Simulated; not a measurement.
# GdPd3 (Pm-3m): melt, quench and glass

What does a liquid and a glass of the formula of GdPd3 (Pm-3m) look like? Random packing, a short run at 2400 K, a quench and a relaxation.

Method: DFT PBE, scalar-relativistic, plane waves, PAW.

1 further run of the same task is left out (set aside as unsound or not needed). Runs told in other sessions of the task aren't counted.

### 1 The system as given

The cell holds 16 atoms (Gd4Pd12): a = 7.035 Å, b = 7.035 Å, c = 7.035 Å, α = 90.00°, β = 90.00°, γ = 90.00°.

Structure file:

```xyz
16
Lattice="7.0346 0.0000 0.0000 0.0000 7.0346 0.0000 0.0000 0.0000 7.0346" Properties=species:S:1:pos:R:3 pbc="T T T"
Gd    3.2995    5.8946    4.4560
Gd    5.6385    7.0062    1.0679
Gd    0.7484    3.8141    3.7995
Gd    5.4828    1.2965    4.2005
Pd    0.4793    3.5817    0.6614
Pd    2.7653    4.5063    2.3153
Pd    4.8202    5.0569    6.7010
Pd    0.9605    0.2053    4.9239
Pd    2.9256    1.7475    1.7123
Pd    4.0889    1.0225    6.3524
Pd    2.6911    1.9850    4.2292
Pd    5.3541    4.2564    2.0396
Pd    1.1155    6.4326    0.9386
Pd    0.2282    1.4558    2.4143
Pd    2.8482    3.5583    6.2223
Pd    5.7872    5.3280    4.2891
```

The host was relaxed before at PBE: a = 4.147 Å, b = 4.147 Å, c = 4.147 Å, α = 90.00°, β = 90.00°, γ = 90.00° (conventional cell), 17.834 Å³/atom.

### 2 Relaxing the overlaps of the random packing

Input file input.yaml:

```yaml
crystal:
  lattice:
    - [7.0346242035, 0.0, 0.0]
    - [0.0, 7.0346242035, 0.0]
    - [0.0, 0.0, 7.0346242035]
  atoms:
    - { symbol: Gd, position: [0.4690421097, 0.8379427983, 0.6334415173], spin: 7.62 }
    - { symbol: Gd, position: [0.8015386892, 0.995960309, 0.151807371], spin: 7.62 }
    - { symbol: Gd, position: [0.1063853748, 0.5421848998, 0.5401138764], spin: 7.62 }
    - { symbol: Gd, position: [0.7794051355, 0.1843001053, 0.5971185999], spin: 7.62 }
    - { symbol: Pd, position: [0.0681410531, 0.5091508759, 0.0940275479] }
    - { symbol: Pd, position: [0.3930963043, 0.6405932373, 0.329127136] }
    - { symbol: Pd, position: [0.6852096182, 0.7188652158, 0.9525699167] }
    - { symbol: Pd, position: [0.1365363721, 0.0291824685, 0.6999505454] }
    - { symbol: Pd, position: [0.4158809972, 0.2484197931, 0.2434096991] }
    - { symbol: Pd, position: [0.5812500928, 0.1453497446, 0.9030156567] }
    - { symbol: Pd, position: [0.3825550182, 0.2821816235, 0.6011931624] }
    - { symbol: Pd, position: [0.7611104052, 0.605069223, 0.2899358211] }
    - { symbol: Pd, position: [0.1585662574, 0.9144248085, 0.1334273252] }
    - { symbol: Pd, position: [0.032445028, 0.2069414249, 0.3432001373] }
    - { symbol: Pd, position: [0.4048760764, 0.5058247259, 0.8845197432] }
    - { symbol: Pd, position: [0.8226746489, 0.7573910601, 0.6097196007] }
basis:
  ecutwfc: 420
kpoints:
  mp_grid: { grid: [1, 1, 1] }
hamiltonian:
  xc: pbe
scf:
  occupations: { method: gaussian, width: 0.1 }
  lower_state_search: "off"
  convergence: { dr2_threshold: 0.0001 }
output:
  forces: true
  stress: false
  eigenvalues: true
  populations: true
  hubbard: { sites: [{ species: Gd, l: f }] }
magnetization:
  spin_polarized: true
relax:
  adjacent_minimum: "off"
  f_tol: 0.3
  max_steps: 10
```

The run is started by

```bash
$ dft run input.yaml --threads 8 --pin off --max-ram 14336MiB --backend cpu --events-out ev --progress --plain --runs-dir out
```

What it wrote:

```text
Warning: scf.convergence.dr2_threshold = 1e-4 eV is looser than this run's default, which is 1e-7 eV or tighter. The error in the forces grows as the threshold's square root, so leave the key out unless less accurate forces are enough
Warning: RAYON_NUM_THREADS=8 ignored (pool sized by the plan → 8); use --threads N
Gd: projections on atomic orbitals take those of the free atom [Kr 4d10] 4f7 5s2 5p6 5d1 6s2, of charge +0.00 (hamiltonian.pseudopotentials.projection_atoms); the dataset's partial waves leave at most 2.5e-4 of an orbital's norm unspanned inside its sphere
Engine: dft, aarch64-unknown-linux-gnu
Pseudopotentials: kind: paw
Pseudopotential: Gd, paw, valence charge 18, recommended cutoff 420 eV (normal), Gd.paw
Pseudopotential: Pd, paw, valence charge 18, recommended cutoff 420 eV (normal), Pd.paw
Functional definition: PBE
  parameter kappa = 0.804
  parameter beta = 0.06672455060314922
  exchange = pbe_x(kappa = kappa, mu = beta*pi^2/3)
  correlation = pbe_c(beta = beta)
Crystal: 16 atoms, lattice volume = 348.115 Å³
Basis set: ecut = 420 eV, 6859 PW (Γ), exchange–correlation on 96×96×96 points (8 copies of the dense FFT grid, shifted against one another)
Bands: 192, of which v1, the nominal top of the filled ones, is band 144 counted from 1 (143 counted from 0)
Symmetry: 1 space group operations
Space group: P1 (ITA 1), of the structure as read, at distance tolerance 7.0e-5 Å
Magnetic group: BNS 1.1 (UNI 1), of the structure as read, at distance tolerance 7.0e-5 Å
k-points: 1
Non-local potential: Gd, projectors of the file, l = 0: 3, l = 1: 2, l = 2: 2, l = 3: 3
Non-local potential: Pd, projectors of the file, l = 0: 2, l = 1: 2, l = 2: 2, l = 3: 1
PAW form: soft (Blöchl's): semilocal exchange-correlation on the pseudo side does not see the compensation charge
PAW one-centre angular grid: Gd, 590 points (default); XC on 64 Gauss nodes
PAW one-centre angular grid: Pd, 590 points (default); XC on 64 Gauss nodes
Initial density: superposition of atomic densities (chi_scale 0.1, normalization cell, long waves kept (reshape's long-wave potential 0.06 eV rms))
Starting moments: Σ|m| = 30.48 μB on 4 of 16 sites
Initial wavefunctions: pseudopotential atomic-orbital guess
Functional: x = pbe(κ = 0.804, μ = 0.2195149727645171), c = pbe(β = 0.06672455060314922)
SCF iter   1: F=—  HF=-121221.434185 eV  |F-HF|=—  |Δ(HF+E_count)|=         —  Δρ=5.77e-1 (↑2.79e-1 ↓5.77e-1)  dr2=4.97e3  dr2_m=1.18e2  M=6.498 μB ∫|m|=7.906 μB  β_m=0.02  ethr=3.10e-3  ⟨swp⟩=6.0  Hψ=1412  notcnv=0
Mixer restart at iter 1: flushing history
preconditioner: auto → Kerker (q_TF=auto, 2.643 Å⁻¹)  [metal: Δε(μ)=0.067 eV  Ē_g=7.527 eV  σ=0.100 eV  W_gap=0.34  n_scr=92 (ndim 8)  ℏωp=26.1 eV  f_vac=0.047  D(μ)=31.65/eV (n_scr^D=388)]
spin=Collinear: Kerker preconditioning applied to the charge; magnetization (m = ρ↑ − ρ↓) channel mixes plain (no charge-response kernel on spin).
SCF iter   2: F=—  HF=-121144.983540 eV  |F-HF|=—  |Δ(HF+E_count)|=    7.65e1  Δρ=5.44e-1 (↑2.58e-1 ↓5.44e-1)  dr2=4.29e3  dr2_m=1.10e2  M=5.692 μB ∫|m|=7.252 μB  β_m=0.02  ethr=3.10e-3  ⟨swp⟩=2.5  Hψ=659  notcnv=0  defer=55
Mixer restart at iter 2: flushing history
SCF iter   3: F=—  HF=-121080.227203 eV  |F-HF|=—  |Δ(HF+E_count)|=    6.48e1  Δρ=4.77e-1 (↑2.34e-1 ↓4.77e-1)  dr2=3.42e3  dr2_m=8.26e1  M=6.651 μB ∫|m|=8.103 μB  β_m=0.03  ethr=3.10e-3  ⟨swp⟩=2.5  Hψ=615  notcnv=0  defer=59
Mixer restart at iter 3: flushing history
SCF iter   4: F=—  HF=-121041.832240 eV  |F-HF|=—  |Δ(HF+E_count)|=    3.84e1  Δρ=2.11e-1 (↑1.74e-1 ↓2.11e-1)  dr2=9.40e2  dr2_m=3.62e1  M=23.058 μB ∫|m|=24.879 μB  β_m=0.04  ethr=3.10e-3  ⟨swp⟩=3.0  Hψ=586  notcnv=0  defer=59
Mixer restart at iter 4: flushing history
SCF iter   5: F=—  HF=-121031.059798 eV  |F-HF|=—  |Δ(HF+E_count)|=    1.08e1  Δρ=1.82e-1 (↑1.45e-1 ↓1.82e-1)  dr2=3.26e2  dr2_m=5.34e1  M=28.728 μB ∫|m|=30.411 μB  β_m=0.11  ethr=3.10e-3  ⟨swp⟩=3.0  Hψ=533  notcnv=0  defer=48
Mixer restart at iter 5: flushing history
[... 23 lines left out ...]
SCF iter  24: F=—  HF=-121002.220289 eV  |F-HF|=—  |Δ(HF+E_count)|=   2.74e-5  Δρ=9.29e-5 (↑6.03e-5 ↓9.29e-5)  dr2=1.06e-4  dr2_m=2.99e-6  M=28.897 μB ∫|m|=29.169 μB  β_m=0.77  ethr=2.90e-7  ⟨swp⟩=2.0  Hψ=554  notcnv=0  defer=54
SCF iter  25: F=-121002.220245 eV  HF=-121002.220282 eV  |F-HF|=3.74e-5  |Δ(HF+E_count)|=   7.15e-6  Δρ=4.91e-5 (↑4.91e-5 ↓4.22e-5)  dr2=4.53e-5  dr2_m=1.12e-6  M=28.895 μB ∫|m|=29.168 μB  ethr=3.47e-8  ⟨swp⟩=10.5  Hψ=2000  notcnv=0
SCF 1 converged in 25 iterations: F = -121002.220245 eV  dr2 = 4.53e-5
relax step   1: F+E_penalty+E_count = -121002.22024455 eV  Δ(F+E_penalty+E_count) = +0.000e0 eV  max|allowed force component| = 1.894e0 eV/Å  Δτ_max = 0.0000 Å  (25 SCF iters, accepted)
[... 17 lines left out ...]
relax step   2: F+E_penalty+E_count = -121004.21062923 eV  Δ(F+E_penalty+E_count) = -1.990e0 eV  max|allowed force component| = 1.242e0 eV/Å  Δτ_max = 0.1949 Å  (10 SCF iters, accepted)
[... 40 lines left out ...]
relax step   5: F+E_penalty+E_count = -121006.32690908 eV  Δ(F+E_penalty+E_count) = -4.644e-1 eV  max|allowed force component| = 3.352e-1 eV/Å  Δτ_max = 0.1971 Å  (10 SCF iters, accepted)
[... 80 lines left out ...]
relax step  10: F+E_penalty+E_count = -121008.44114706 eV  Δ(F+E_penalty+E_count) = -4.432e-1 eV  max|allowed force component| = 3.339e-1 eV/Å  Δτ_max = 0.1959 Å  (9 SCF iters, accepted)
Step failed. What follows is not a result of the run: it is the report of the last solve that finished, which converged after 9 SCF iterations.
Magnetization: 29.3645 μB (158.6822 up, 129.3178 down)
Absolute magnetization: 29.5603 μB (∫|ρ↑−ρ↓|, with the PAW one-centre terms)
Spin contamination: 0.0855 ħ² per cell (⟨S²⟩ above its minimum at these occupations)
Per-site moments (μB) at R_I (Å): [(6.912222846117574, 1.1042601150392466), (6.930299745190917, 1.1742077587572142), (6.913332140011876, 1.1310237022211354), (6.888150196030179, 1.1176284907011245), (0.024424442887502996, 1.072224907254413), (0.07903204031176886, 1.0895219224561379), (0.08306942479675478, 1.132581387041224), (0.03048077234574547, 1.1099589232836473), (0.17216368824088493, 1.1329468702487164), (0.03881142506974054, 1.1058210419875911), (0.023602362520058345, 1.126584500029296), (0.08056028774159751, 1.1084267891848554), (0.08538427360120544, 1.0895219224561379), (0.03113109854023248, 1.126584500029296), (0.01969798526473004, 1.072224907254413), (0.02736164302868192, 1.0958414688664417)]
Free energy (F): -121008.441147 eV
Harris-Foulkes:  -121008.441173 eV  (|F-HF|=2.60e-5)
Internal energy: -121008.377398 eV  (E = F + TS)
E sigma→0 (E₀):  -121008.409273 eV
Entropy (-TS):   -0.063749 eV (-3.984 meV/atom)
Fermi energy:    13.918287 eV
--- Per-component energies (eV) ---
  E_band       = -2819.960650
  E_kinetic    = 7779.288818
  E_local      = -36669.940900  (includes V_loc(G=0)·N_el)
  E_nonlocal   = 3771.969393
  E_hartree    = 15115.275422
  E_xc         = -2950.034125
  E_vxc        = -3540.599208  (∫ρ·V_xc dr)
  E_paw        = -70812.904205  (= ΣΔE_a)
  E_vpaw       = -4390.869890  (= ΣTr[D̂ρ^β])
  E_aug_tail   = 0.002458  (compensation charges beyond the density's cutoff)
  E_ewald      = -37242.034260
  E_smearing   = -0.063749  (= −TS)
  E_closure    = -0.000000  (closes the sum)
  Σ components = -121008.441147   (vs F -121008.441147, Δ=0.00e0)
--- Forces (eV/Å), atoms counted from 1 ---
  atom   1  Gd     0.11737172     0.11667280     0.26444332
  atom   2  Gd    -0.07476452     0.06244189     0.23068038
  atom   3  Gd    -0.03001117     0.00330377     0.15527361
  atom   4  Gd    -0.20190018    -0.13527131    -0.18885850
  atom   5  Pd    -0.03418883     0.25617468    -0.07916244
  atom   6  Pd    -0.22140021    -0.12281954    -0.14852686
  atom   7  Pd     0.23316223     0.02466681    -0.20213353
  atom   8  Pd    -0.07651545    -0.22053695     0.00008804
  atom   9  Pd    -0.03338616     0.15524115    -0.08473718
  atom  10  Pd     0.33372192     0.16696742     0.01629999
  atom  11  Pd    -0.00400020    -0.06328100    -0.04471428
  atom  12  Pd    -0.10611620    -0.11336001    -0.24122560
  atom  13  Pd    -0.00373875     0.05958894     0.11467038
  atom  14  Pd    -0.05624105     0.01492572     0.07802155
  atom  15  Pd     0.06301189    -0.20840103     0.04926100
  atom  16  Pd     0.09292886     0.00225068     0.08066287
  max |Σ_I F_I| component: 2.07e-3 eV/Å
--- Band table (eV) ---
[... 2 lines left out ...]
End of that report.
Error: geometry relaxation did not converge after 10 steps: max|allowed force component| = 3.34e-1 eV/Å (threshold 3.0e-1). Raise `relax.max_steps` over both its present limit and 10, loosen `relax.f_tol`, or start from a geometry closer to equilibrium. Where this run's directory can be resumed (`checkpoint.write`), a resume goes on for up to `relax.max_steps` more
```

Run time: 30 s. Hardware: 8 threads of Arm Neoverse V1, shared host; peak memory 0.73 GiB.

Step by step:

| step | energy from step 1 (eV/cell) | largest force component (eV/Å) |
| --- | --- | --- |
| 1 | 0.0000 | 1.8939 |
| 2 | -1.9904 | 1.2423 |
| 3 | -2.9415 | 0.8895 |
| 4 | -3.6422 | 0.5167 |
| 5 | -4.1067 | 0.3352 |
| 6 | -4.3543 | 0.3063 |
| 7 | -4.6914 | 0.3580 |
| 8 | -5.1831 | 0.4795 |
| 9 | -5.7778 | 0.5441 |
| 10 | -6.2209 | 0.3339 |

Step 1 is the start. It did not converge within 10 steps.

The atom that moved most is Pd7, by 1.17 Å.

### 3 The hot run at 2400 K

Input file input.yaml:

```yaml
crystal:
  lattice:
    - [7.0346242035, 0.0, 0.0]
    - [0.0, 7.0346242035, 0.0]
    - [0.0, 0.0, 7.0346242035]
  atoms:
    - { symbol: Gd, position: [0.429493163, 0.8543067584, 0.7598793973], spin: 7.62 }
    - { symbol: Gd, position: [0.8664351959, 0.9191635279, 0.1243566074], spin: 7.62 }
    - { symbol: Gd, position: [0.1168635276, 0.5765133833, 0.5083879247], spin: 7.62 }
    - { symbol: Gd, position: [0.7019915858, 0.254876728, 0.5627389446], spin: 7.62 }
    - { symbol: Pd, position: [0.0970361714, 0.5770508676, 0.1037505315] }
    - { symbol: Pd, position: [0.4377112282, 0.7064033353, 0.3292096256] }
    - { symbol: Pd, position: [0.7700414185, 0.5973078132, 0.8756767699] }
    - { symbol: Pd, position: [0.0187742794, -0.0459977663, 0.7425585005] }
    - { symbol: Pd, position: [0.401770147, 0.3210850977, 0.2619568504] }
    - { symbol: Pd, position: [0.6121364661, 0.1943536656, 0.9514319182] }
    - { symbol: Pd, position: [0.3077944091, 0.2185612132, 0.6422300423] }
    - { symbol: Pd, position: [0.7605932947, 0.4846787691, 0.2592603311] }
    - { symbol: Pd, position: [0.2911434841, 0.9734541323, 0.1097174458] }
    - { symbol: Pd, position: [0.0440540946, 0.197660452, 0.3580934713] }
    - { symbol: Pd, position: [0.3924128596, 0.5006166496, 0.8953161985] }
    - { symbol: Pd, position: [0.7504618367, 0.7937475889, 0.5220131017] }
basis:
  ecutwfc: 420
kpoints:
  mp_grid: { grid: [1, 1, 1] }
hamiltonian:
  xc: pbe
scf:
  occupations: { method: gaussian, width: 0.1 }
  lower_state_search: "off"
  convergence: { dr2_threshold: 1.0e-06 }
output:
  forces: true
  stress: true
  eigenvalues: true
  populations: true
magnetization:
  spin_polarized: true
md:
  timestep: 3.0
  n_steps: 240
  ensemble: nvt_langevin
  friction: 0.04
  temperature: 2400
  initial_velocities: maxwell_boltzmann
  seed: 954544
```

The run is started by

```bash
$ dft run input.yaml --threads 8 --pin off --max-ram 14336MiB --backend cpu --events-out ev --progress --plain --runs-dir out
```

What it wrote, shortened:

```text
Warning: md: disabling space-group detection — thermal motion breaks the input geometry's symmetry, so no spatial operation reduces the k-mesh or symmetrises the density; time reversal is kept, so that k and −k are solved as one point where they differ and the mesh holds both, and exact [...]
Warning: scf.convergence.dr2_threshold = 1e-6 eV is looser than this run's default, which is 1e-7 eV or tighter. The error in the forces grows as the threshold's square root, so leave the key out unless less accurate forces are enough
Warning: output.stress: scf.convergence.dr2_threshold = 1e-6 eV is looser than the 1.6e-9 eV advised for a printed stress (1e-10 eV for each atom of the cell: 16). What an SCF threshold leaves in a stress goes as its square root, and in the free energy as the threshold itself, and one [...]
Warning: RAYON_NUM_THREADS=8 ignored (pool sized by the plan → 8); use --threads N
[...]
md step     0: t =     0.00 fs  T =  2250.0 K  F+E_penalty+E_count = -121008.44116867 eV  E_kin = 4.653360 eV  P_inst = -2.8702 GPa  (30 SCF iters)
[...]
md step     4: t =    12.00 fs  T =  2104.5 K  F+E_penalty+E_count = -121008.24565343 eV  E_kin = 4.352414 eV  P_inst = -2.6488 GPa  (10 SCF iters)
[...]
md step     8: t =    24.00 fs  T =  2215.2 K  F+E_penalty+E_count = -121007.62256616 eV  E_kin = 4.581376 eV  P_inst = -1.1967 GPa  (10 SCF iters)
[...]
md step    12: t =    36.00 fs  T =  2791.4 K  F+E_penalty+E_count = -121006.71952687 eV  E_kin = 5.772980 eV  P_inst = 0.9714 GPa  (10 SCF iters)
[...]
md step    16: t =    48.00 fs  T =  2353.1 K  F+E_penalty+E_count = -121005.83482871 eV  E_kin = 4.866509 eV  P_inst = 2.3885 GPa  (10 SCF iters)
md step    17: t =    51.00 fs  T =  2302.9 K  F+E_penalty+E_count = -121005.84564283 eV  E_kin = 4.762849 eV  P_inst = 2.3380 GPa  (10 SCF iters)
```

### 4 More of the same log: melt, thermostat set to 2400 K

Output, continued, shortened:

```text
md step    18: t =    54.00 fs  T =  2203.6 K  F+E_penalty+E_count = -121005.88154795 eV  E_kin = 4.557346 eV  P_inst = 2.2137 GPa  (10 SCF iters)
[...]
md step    50: t =   150.00 fs  T =  1552.5 K  F+E_penalty+E_count = -121006.09779373 eV  E_kin = 3.210912 eV  P_inst = 1.0675 GPa  (10 SCF iters)
[...]
md step    82: t =   246.00 fs  T =  1927.4 K  F+E_penalty+E_count = -121004.76643215 eV  E_kin = 3.986088 eV  P_inst = 2.4791 GPa  (10 SCF iters)
[...]
md step   114: t =   342.00 fs  T =  2844.7 K  F+E_penalty+E_count = -121005.37092915 eV  E_kin = 5.883292 eV  P_inst = 2.2497 GPa  (10 SCF iters)
[...]
md step   146: t =   438.00 fs  T =  2584.0 K  F+E_penalty+E_count = -121005.25234299 eV  E_kin = 5.344138 eV  P_inst = 0.0578 GPa  (10 SCF iters)
md step   147: t =   441.00 fs  T =  2278.6 K  F+E_penalty+E_count = -121005.17542745 eV  E_kin = 4.712474 eV  P_inst = -0.0292 GPa  (10 SCF iters)
```

### 5 More of the same log: melt, thermostat set to 2400 K

The log, continued, shortened:

```text
md step   148: t =   444.00 fs  T =  2189.1 K  F+E_penalty+E_count = -121005.12128847 eV  E_kin = 4.527451 eV  P_inst = 0.0383 GPa  (10 SCF iters)
[...]
md step   171: t =   513.00 fs  T =  2620.7 K  F+E_penalty+E_count = -121005.53163467 eV  E_kin = 5.420078 eV  P_inst = 1.7035 GPa  (10 SCF iters)
[...]
     3     Gd     18.4285     7.0796
     4     Pd     17.3473    -0.0056
     5     Pd     17.3902    -0.0099
     6     Pd     17.3559    -0.0079
     7     Pd     17.4406    -0.0038
     8     Pd     17.2603     0.0271
     9     Pd     17.4361     0.0056
    10     Pd     17.2073     0.0264
    11     Pd     17.2337     0.0444
    12     Pd     17.3808    -0.0092
    13     Pd     17.3397     0.0062
    14     Pd     17.3673     0.0079
    15     Pd     17.3672     0.0095
  spilling = 0.017800 (of n_electrons = 288.000000)
```

It took 11 min on 8 threads of Arm Neoverse V1, shared host; peak memory 0.84 GiB.

### 6 The trajectory

One step in 18; energies are changes from step 0; msd is the mean square displacement from the start, the centre of mass held:

| time (fs) | T (K) | potential energy change (meV/atom) | pressure (GPa) | msd Gd (Å²) | msd Pd (Å²) |
| --- | --- | --- | --- | --- | --- |
| 0.0 | 2250 | 0.0 | -2.9 | 0.000 | 0.000 |
| 54.0 | 2204 | 160.0 | 2.2 | 0.020 | 0.070 |
| 108.0 | 1648 | 142.4 | 1.2 | 0.080 | 0.086 |
| 162.0 | 1667 | 172.0 | 1.9 | 0.078 | 0.132 |
| 216.0 | 1558 | 219.9 | 3.3 | 0.075 | 0.210 |
| 270.0 | 1843 | 236.3 | 2.7 | 0.097 | 0.228 |
| 324.0 | 2340 | 155.0 | 1.1 | 0.098 | 0.189 |
| 378.0 | 2174 | 281.3 | 3.6 | 0.261 | 0.184 |
| 432.0 | 2703 | 185.8 | -0.1 | 0.491 | 0.155 |
| 486.0 | 2826 | 174.0 | 0.8 | 0.585 | 0.176 |
| 540.0 | 2316 | 207.8 | 1.8 | 0.500 | 0.224 |
| 594.0 | 2114 | 206.3 | 1.8 | 0.473 | 0.265 |
| 648.0 | 2440 | 234.5 | 3.3 | 0.498 | 0.327 |
| 702.0 | 3040 | 296.5 | 5.1 | 0.423 | 0.397 |
| 720.0 | 2586 | 322.5 | 5.7 | 0.440 | 0.399 |

time (fs), T (K) and a bar:
```
      0.0       2250 #################
     30.0       2167 ################
     63.0       2249 #################
     93.0       1913 ############
    126.0       2241 #################
    156.0       1382 ##
    189.0       2878 ############################
    219.0       1712 ########
    249.0       1237 
    282.0       2417 ####################
    312.0       2473 #####################
    345.0       2624 ########################
    375.0       2069 ##############
    408.0       2333 ###################
    438.0       2584 #######################
    471.0       1965 ############
    501.0       2847 ###########################
    531.0       1673 #######
    564.0       2169 ################
    594.0       2114 ###############
    627.0       1952 ############
    657.0       2919 #############################
    690.0       2995 ##############################
    720.0       2586 #######################
```

Pair distribution over the second half of the run:

| r (Å) | g Pd–Pd | g Gd–Pd | g Gd–Gd |
| --- | --- | --- | --- |
| 0.68 | 0.00 | 0.00 | 0.00 |
| 0.84 | 0.00 | 0.00 | 0.00 |
| 1.00 | 0.00 | 0.00 | 0.00 |
| 1.16 | 0.00 | 0.00 | 0.00 |
| 1.32 | 0.00 | 0.00 | 0.00 |
| 1.48 | 0.00 | 0.00 | 0.00 |
| 1.64 | 0.00 | 0.00 | 0.00 |
| 1.80 | 0.00 | 0.00 | 0.00 |
| 1.96 | 0.00 | 0.00 | 0.00 |
| 2.12 | 0.00 | 0.00 | 0.00 |
| 2.28 | 0.13 | 0.08 | 0.00 |
| 2.44 | 1.01 | 0.88 | 0.00 |
| 2.60 | 2.07 | 1.89 | 0.00 |
| 2.76 | 2.39 | 3.15 | 0.00 |
| 2.92 | 2.45 | 2.03 | 0.27 |
| 3.08 | 1.89 | 2.05 | 1.22 |
| 3.24 | 1.16 | 1.14 | 3.32 |
| 3.40 | 0.57 | 1.23 | 0.68 |


| pair | peak (Å) | height | minimum (Å) | neighbours |
| --- | --- | --- | --- | --- |
| Pd–Pd | 2.84 | 2.5 | - | - |
| Gd–Pd | 2.76 | 3.2 | - | - |

[end of part 1 of 4]
